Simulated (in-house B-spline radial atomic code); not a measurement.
# Og²⁸⁺: excited configurations

Aim: the energies of several excited configurations of Og²⁸⁺ above a reference configuration, each from its own self-consistent run.

Method: Dirac-Hartree-Fock, average of configuration, Fermi nucleus, basis-set limit. Code: in-house B-spline radial atomic code version 1.

**1. The system**

* element: oganesson (Z = 118)
* charge: +28
* electrons: 90
* configuration: [Rn] 5f4
* Hamiltonian: Dirac-Coulomb
* nucleus: Fermi, rms radius 6.135 fm

Outer shells as boxes (Hund's rule):

[Rn] 5f4
```
[Rn] core
5f [↑ ][↑ ][↑ ][↑ ][  ][  ][  ]
```

The boxes draw the filling by Hund's rule, which heavy ions in jj coupling don't follow; these runs average over all states of the configuration.

The configuration is taken from the isoelectronic series, and need not be the lowest at this charge.

The run's settings:

```ini
Z = 118
electrons = 90.0
configuration = [Rn] 5f4
hamiltonian = dirac
method = hf
spin_polarised = False
nucleus = fermi
rms_radius = 6.1351936736526005
mass_number = 295
atomic_mass = 295.216178
speed_of_light = 137.035999084
```

From the earlier run of the reference: total energy -54472.269064 hartree. Levels, eight at most:

| orbital | occupation | energy (eV) | <r> (bohr) |
| --- | --- | --- | --- |
| 5p3/2 | 4 | -1350.45 | 0.4821 |
| 5d3/2 | 4 | -1149.49 | 0.4972 |
| 5d5/2 | 6 | -1100.90 | 0.5169 |
| 6s1/2 | 2 | -877.12 | 0.7232 |
| 5f5/2 | 1.71429 | -867.51 | 0.5404 |
| 5f7/2 | 2.28571 | -855.08 | 0.5494 |
| 6p1/2 | 2 | -814.20 | 0.7396 |
| 6p3/2 | 4 | -693.88 | 0.8570 |

**2. Run with [Xe] 4f14 5d9 5f4 6s2 6p6 8f1**

Settings: those of step 1 with these lines changed.

```diff
@@ -2,3 +2,3 @@
 electrons = 90.0
-configuration = [Rn] 5f4
+configuration = [Xe] 4f14 5d9 5f4 6s2 6p6 8f1
 hamiltonian = dirac
```

From the run's result record (rounded, not every field):

```text
status: converged
iterations: 9
energy [hartree]: {"total": -54440.0252688, "kinetic": 83303.6633863, "nuclear": -153278.28573, "coulomb": 16244.2273412, "exact_exchange": -709.630266326}
breit [hartree]: {"gaunt": 109.7962, "retardation": -10.84337, "frequency_dependence": -3.207718}
qed [hartree]: {"uehling": -46.8736, "wichmann_kroll": 3.027515}
recoil [hartree]: 0.04418436
orbitals [hartree, bohr; first row names the columns]:
  - ["name", "occ", "eps", "<r>"]
  - ["1s1/2", 2.0, -8215.1661, 0.008824]
  - ["2s1/2", 2.0, -1749.0148, 0.036123]
  - ["2p1/2", 2.0, -1711.8693, 0.027436]
  - ["2p3/2", 4.0, -1168.8208, 0.04197]
  - ["3s1/2", 2.0, -501.45954, 0.096724]
  - ["3p1/2", 2.0, -481.99903, 0.088763]
  - ["3p3/2", 4.0, -348.49504, 0.11455]
  - ["3d3/2", 4.0, -316.85463, 0.097452]
  - ["3d5/2", 6.0, -295.86515, 0.10421]
  - ["4s1/2", 2.0, -170.50848, 0.20741]
  - ["4p1/2", 2.0, -160.56505, 0.20222]
  - ["4p3/2", 4.0, -121.26696, 0.24728]
  - ["4d3/2", 4.0, -105.52769, 0.23829]
  - ["4d5/2", 6.0, -99.54037, 0.24979]
  - ["5s1/2", 2.0, -67.805742, 0.40156]
  - ["5p1/2", 2.0, -62.972983, 0.40433]
  - ["5p3/2", 4.0, -50.60402, 0.48036]
  - ["4f5/2", 6.0, -79.112334, 0.22829]
  - ["4f7/2", 8.0, -77.331428, 0.23357]
  - ["5d3/2", 3.6, -43.261625, 0.49461]
  - ["5d5/2", 5.4, -41.457628, 0.51386]
  - ["5f5/2", 1.7143, -32.828163, 0.53598]
  - ["5f7/2", 2.2857, -32.362314, 0.54469]
  - ["6s1/2", 2.0, -33.007701, 0.71791]
  - ["6p1/2", 2.0, -30.67553, 0.73364]
  - ["6p3/2", 4.0, -26.150951, 0.84837]
  - ["8f5/2", 0.42857, -8.870983, 2.2698]
  - ["8f7/2", 0.57143, -8.8164782, 2.2851]
sum_r [bohr^k]: {"-1": 1300.542, "1": 28.48311, "2": 19.30157}
energy_minus_base [hartree]: 32.2437951
```

It took 1.2 s on 1 thread, shared host.

energy_minus_base is the energy less that of the reference run.

**3. Configuration [Rn] 5f3 5g1**

Settings: those of step 2 with these lines changed.

```diff
@@ -2,3 +2,3 @@
 electrons = 90.0
-configuration = [Xe] 4f14 5d9 5f4 6s2 6p6 8f1
+configuration = [Rn] 5f3 5g1
 hamiltonian = dirac
```

Results of the run:

```text
status: converged
iterations: 9
energy [hartree]: {"total": -54463.1356503, "kinetic": 83325.6428203, "nuclear": -153419.022812, "coulomb": 16342.5252373, "exact_exchange": -712.280895695}
breit [hartree]: {"gaunt": 109.8188, "retardation": -10.84718, "frequency_dependence": -3.207516}
qed [hartree]: {"uehling": -46.87071, "wichmann_kroll": 3.02733}
recoil [hartree]: 0.04418552
orbitals [hartree, bohr; first row names the columns]:
  - ["name", "occ", "eps", "<r>"]
  - ["1s1/2", 2.0, -8213.9525, 0.0088239]
  - ["2s1/2", 2.0, -1747.812, 0.036123]
  - ["2p1/2", 2.0, -1710.66, 0.027436]
  - ["2p3/2", 4.0, -1167.6281, 0.041972]
  - ["3s1/2", 2.0, -500.31751, 0.096725]
  - ["3p1/2", 2.0, -480.85283, 0.088765]
  - ["3p3/2", 4.0, -347.34965, 0.11455]
  - ["3d3/2", 4.0, -315.70842, 0.097447]
  - ["3d5/2", 6.0, -294.72093, 0.1042]
  - ["4s1/2", 2.0, -169.34289, 0.2074]
  - ["4p1/2", 2.0, -159.40444, 0.20221]
  - ["4p3/2", 4.0, -120.10067, 0.24731]
  - ["4d3/2", 4.0, -104.37413, 0.23807]
  - ["4d5/2", 6.0, -98.387688, 0.24954]
  - ["5s1/2", 2.0, -66.750518, 0.40235]
  - ["5p1/2", 2.0, -61.93917, 0.40525]
  - ["5p3/2", 4.0, -49.654834, 0.48191]
  - ["4f5/2", 6.0, -77.953006, 0.22839]
  - ["4f7/2", 8.0, -76.171628, 0.23369]
  - ["5d3/2", 4.0, -42.257669, 0.49702]
  - ["5d5/2", 6.0, -40.470882, 0.51665]
  - ["6s1/2", 2.0, -32.254372, 0.72288]
  - ["6p1/2", 2.0, -29.941186, 0.73929]
  - ["6p3/2", 4.0, -25.515745, 0.85653]
  - ["5f5/2", 1.2857, -31.94114, 0.53997]
  - ["5f7/2", 1.7143, -31.484021, 0.54891]
  - ["5g7/2", 0.44444, -22.511875, 0.58593]
  - ["5g9/2", 0.55556, -22.439115, 0.58983]
sum_r [bohr^k]: {"-1": 1301.735, "1": 26.85922, "2": 13.9853}
energy_minus_base [hartree]: 9.13341357
```

Run time: 1.1 s. Hardware: 1 thread, shared host.

**4. [Xe] 4f14 5d9 5f4 6s2 6p6 8g1**

Settings: those of step 3 with these lines changed.

```diff
@@ -2,3 +2,3 @@
 electrons = 90.0
-configuration = [Rn] 5f3 5g1
+configuration = [Xe] 4f14 5d9 5f4 6s2 6p6 8g1
 hamiltonian = dirac
```

Results of the run:

```text
status: converged
iterations: 9
energy [hartree]: {"total": -54438.8149729, "kinetic": 83302.4533804, "nuclear": -153272.785704, "coulomb": 16241.1330071, "exact_exchange": -709.615656016}
breit [hartree]: {"gaunt": 109.794, "retardation": -10.84302, "frequency_dependence": -3.207744}
qed [hartree]: {"uehling": -46.87367, "wichmann_kroll": 3.027519}
recoil [hartree]: 0.04418353
orbitals [hartree, bohr; first row names the columns]:
  - ["name", "occ", "eps", "<r>"]
  - ["1s1/2", 2.0, -8215.2132, 0.008824]
  - ["2s1/2", 2.0, -1749.0626, 0.036123]
  - ["2p1/2", 2.0, -1711.9169, 0.027436]
  - ["2p3/2", 4.0, -1168.8686, 0.04197]
  - ["3s1/2", 2.0, -501.50349, 0.096723]
  - ["3p1/2", 2.0, -482.04365, 0.088762]
  - ["3p3/2", 4.0, -348.53628, 0.11454]
  - ["3d3/2", 4.0, -316.89788, 0.097451]
  - ["3d5/2", 6.0, -295.90765, 0.10421]
  - ["4s1/2", 2.0, -170.53951, 0.20741]
  - ["4p1/2", 2.0, -160.59662, 0.20222]
  - ["4p3/2", 4.0, -121.29618, 0.24727]
  - ["4d3/2", 4.0, -105.55781, 0.23829]
  - ["4d5/2", 6.0, -99.570049, 0.24978]
  - ["5s1/2", 2.0, -67.833993, 0.40157]
  - ["5p1/2", 2.0, -63.001273, 0.40434]
  - ["5p3/2", 4.0, -50.633482, 0.48037]
  - ["4f5/2", 6.0, -79.143557, 0.22828]
  - ["4f7/2", 8.0, -77.362316, 0.23357]
  - ["5d3/2", 3.6, -43.291225, 0.49462]
  - ["5d5/2", 5.4, -41.487436, 0.51388]
  - ["5f5/2", 1.7143, -32.857613, 0.53608]
  - ["5f7/2", 2.2857, -32.391812, 0.5448]
  - ["6s1/2", 2.0, -33.037798, 0.71793]
  - ["6p1/2", 2.0, -30.705593, 0.73367]
  - ["6p3/2", 4.0, -26.181305, 0.8484]
  - ["8g7/2", 0.44444, -7.6365658, 2.4998]
  - ["8g9/2", 0.55556, -7.6239748, 2.5049]
sum_r [bohr^k]: {"-1": 1300.496, "1": 28.70783, "2": 20.58582}
energy_minus_base [hartree]: 33.454091
```

It took 1.2 s on 1 thread, shared host.

**5. [Rn] 5f3 6d1**

Settings: those of step 4 with these lines changed.

```diff
@@ -2,3 +2,3 @@
 electrons = 90.0
-configuration = [Xe] 4f14 5d9 5f4 6s2 6p6 8g1
+configuration = [Rn] 5f3 6d1
 hamiltonian = dirac
```

Results of the run:

```text
status: converged
iterations: 9
energy [hartree]: {"total": -54462.9425, "kinetic": 83327.7567764, "nuclear": -153386.434778, "coulomb": 16307.9462413, "exact_exchange": -712.210739912}
breit [hartree]: {"gaunt": 109.8523, "retardation": -10.85223, "frequency_dependence": -3.20815}
qed [hartree]: {"uehling": -46.87119, "wichmann_kroll": 3.027361}
recoil [hartree]: 0.04418769
orbitals [hartree, bohr; first row names the columns]:
  - ["name", "occ", "eps", "<r>"]
  - ["1s1/2", 2.0, -8214.2328, 0.008824]
  - ["2s1/2", 2.0, -1748.1166, 0.036124]
  - ["2p1/2", 2.0, -1710.9565, 0.027437]
  - ["2p3/2", 4.0, -1167.9413, 0.041973]
  - ["3s1/2", 2.0, -500.69709, 0.096731]
  - ["3p1/2", 2.0, -481.22356, 0.088772]
  - ["3p3/2", 4.0, -347.74766, 0.11456]
  - ["3d3/2", 4.0, -316.08895, 0.097459]
  - ["3d5/2", 6.0, -295.1089, 0.10421]
  - ["4s1/2", 2.0, -169.80791, 0.20742]
  - ["4p1/2", 2.0, -159.86624, 0.20223]
  - ["4p3/2", 4.0, -120.57185, 0.24732]
  - ["4d3/2", 4.0, -104.84116, 0.23807]
  - ["4d5/2", 6.0, -98.856357, 0.24952]
  - ["5s1/2", 2.0, -67.194365, 0.40191]
  - ["5p1/2", 2.0, -62.379221, 0.40472]
  - ["5p3/2", 4.0, -50.043036, 0.48086]
  - ["4f5/2", 6.0, -78.409044, 0.22838]
  - ["4f7/2", 8.0, -76.629189, 0.23367]
  - ["5d3/2", 4.0, -42.631324, 0.49559]
  - ["5d5/2", 6.0, -40.83139, 0.51504]
  - ["6s1/2", 2.0, -32.504781, 0.72043]
  - ["6p1/2", 2.0, -30.191193, 0.73667]
  - ["6p3/2", 4.0, -25.722994, 0.85271]
  - ["5f5/2", 1.2857, -32.269431, 0.53748]
  - ["5f7/2", 1.7143, -31.806611, 0.54628]
  - ["6d3/2", 0.4, -22.599219, 0.90275]
  - ["6d5/2", 0.6, -21.985033, 0.93132]
sum_r [bohr^k]: {"-1": 1301.459, "1": 27.13642, "2": 14.45594}
energy_minus_base [hartree]: 9.32656389
```

It took 0.95 s on 1 thread, shared host.

Radial density 4πr²n(r) and radial functions P(r) = rR(r):

| r (bohr) | 4πr²n | 5f7/2 | 6d5/2 |
| --- | --- | --- | --- |
| 0.00112 | 116.4 | 0.0000 | 0.0001 |
| 0.00171 | 159.6 | 0.0000 | 0.0002 |
| 0.00259 | 201.2 | 0.0000 | 0.0005 |
| 0.00395 | 228.5 | 0.0000 | 0.0017 |
| 0.00601 | 225.6 | 0.0001 | 0.0054 |
| 0.00914 | 198.0 | 0.0006 | 0.0159 |
| 0.0139 | 188.5 | 0.0027 | 0.0441 |
| 0.0212 | 226.0 | 0.0115 | 0.1119 |
| 0.0322 | 236.7 | 0.0441 | 0.2413 |
| 0.0490 | 202.8 | 0.1474 | 0.4048 |
| 0.0746 | 244.7 | 0.4004 | 0.4115 |
| 0.113 | 199.1 | 0.7898 | -0.0104 |
| 0.173 | 188.4 | 0.9275 | -0.5718 |
| 0.263 | 141.1 | 0.1275 | -0.1292 |
| 0.400 | 77.00 | -1.2282 | 0.8128 |
| 0.608 | 43.94 | -1.4445 | -0.0994 |
| 0.925 | 16.34 | -0.5380 | -1.3079 |
| 1.41 | 0.9699 | -0.0509 | -0.5580 |
| 2.14 | 0.001849 | -0.0007 | -0.0348 |
| 3.26 | 1.781e-08 | 0.0000 | -0.0001 |

On the record's full grid the radial density has clear maxima near r = 0.0049, 0.026, 0.075, 0.21 bohr.

X-ray form factor of the spherical density:

| sinθ/λ (1/Å) | f (electrons) |
| --- | --- |
| 0 | 90.000 |
| 0.1 | 88.949 |
| 0.2 | 85.961 |
| 0.3 | 81.483 |
| 0.4 | 76.109 |
| 0.6 | 64.918 |
| 0.8 | 55.349 |
| 1 | 47.927 |
| 1.4 | 37.257 |
| 1.8 | 29.782 |
| 2.5 | 21.090 |
| 4 | 12.894 |
| 6 | 8.438 |

**6. Configuration [Xe] 4f14 5d9 5f4 6s2 6p6 7s1**

Settings: those of step 5 with these lines changed.

```diff
@@ -2,3 +2,3 @@
 electrons = 90.0
-configuration = [Rn] 5f3 6d1
+configuration = [Xe] 4f14 5d9 5f4 6s2 6p6 7s1
 hamiltonian = dirac
```

Results of the run:

```text
status: converged
iterations: 9
energy [hartree]: {"total": -54450.2773914, "kinetic": 83322.3117561, "nuclear": -153342.897081, "coulomb": 16280.2623584, "exact_exchange": -709.954425176}
breit [hartree]: {"gaunt": 109.8175, "retardation": -10.84607, "frequency_dependence": -3.206919}
qed [hartree]: {"uehling": -46.88609, "wichmann_kroll": 3.028224}
recoil [hartree]: 0.04418309
orbitals [hartree, bohr; first row names the columns]:
  - ["name", "occ", "eps", "<r>"]
  - ["1s1/2", 2.0, -8214.6932, 0.008824]
  - ["2s1/2", 2.0, -1748.5771, 0.036123]
  - ["2p1/2", 2.0, -1711.419, 0.027436]
  - ["2p3/2", 4.0, -1168.3824, 0.041971]
  - ["3s1/2", 2.0, -501.0441, 0.096724]
  - ["3p1/2", 2.0, -481.57629, 0.088764]
  - ["3p3/2", 4.0, -348.07673, 0.11455]
  - ["3d3/2", 4.0, -316.43319, 0.097454]
  - ["3d5/2", 6.0, -295.44492, 0.10421]
  - ["4s1/2", 2.0, -170.10516, 0.20741]
  - ["4p1/2", 2.0, -160.15515, 0.20223]
  - ["4p3/2", 4.0, -120.86101, 0.24729]
  - ["4d3/2", 4.0, -105.11954, 0.23831]
  - ["4d5/2", 6.0, -99.133204, 0.24981]
  - ["5s1/2", 2.0, -67.423088, 0.40156]
  - ["5p1/2", 2.0, -62.582054, 0.40442]
  - ["5p3/2", 4.0, -50.22305, 0.48057]
  - ["4f5/2", 6.0, -78.703148, 0.22832]
  - ["4f7/2", 8.0, -76.922584, 0.2336]
  - ["5d3/2", 3.6, -42.879757, 0.49487]
  - ["5d5/2", 5.4, -41.078323, 0.51415]
  - ["5f5/2", 1.7143, -32.449341, 0.53656]
  - ["5f7/2", 2.2857, -31.984532, 0.54531]
  - ["6s1/2", 2.0, -32.676885, 0.71842]
  - ["6p1/2", 2.0, -30.330698, 0.73474]
  - ["6p3/2", 4.0, -25.832415, 0.85161]
  - ["7s1/2", 1.0, -19.097571, 1.163]
sum_r [bohr^k]: {"-1": 1301.09, "1": 27.39028, "2": 15.0209}
energy_minus_base [hartree]: 21.9916724
```

Wall time 0.92 s (1 thread, shared host).

**7. The excitation energies**

| net move | configuration | energy above the reference (eV) | largest <r> (bohr) |
| --- | --- | --- | --- |
| 5f → 5g | [Rn] 5f3 5g1 | 248.53 | 0.857 |
| 5f → 6d | [Rn] 5f3 6d1 | 253.79 | 0.931 |
| 5d → 7s | [Xe] 4f14 5d9 5f4 6s2 6p6 7s1 | 598.42 | 1.16 |
| 5d → 8f | [Xe] 4f14 5d9 5f4 6s2 6p6 8f1 | 877.40 | 2.29 |
| 5d → 8g | [Xe] 4f14 5d9 5f4 6s2 6p6 8g1 | 910.33 | 2.50 |

Quantum defects of the promoted electron, δ = n − ζ/√(−2ε) with ζ = 29 and ε its orbital energy in hartree:

| promotion | δ |
| --- | --- |
| 5d → 7s | 2.308 |
| 5d → 8f | 1.103 |
| 5d → 8g | 0.576 |

The lowest of them is 5f → 5g at 248.53 eV and the highest 5d → 8g at 910.33 eV. Koopmans' estimate of the ionisation threshold is 693.88 eV; 2 configurations exceed it by over 2 % and could autoionise. Two partly filled shells share a symmetry and can mix in the average, which may lower the energy, for: 5d → 8f. These are averages over configurations, without correlation, not spectroscopic levels.
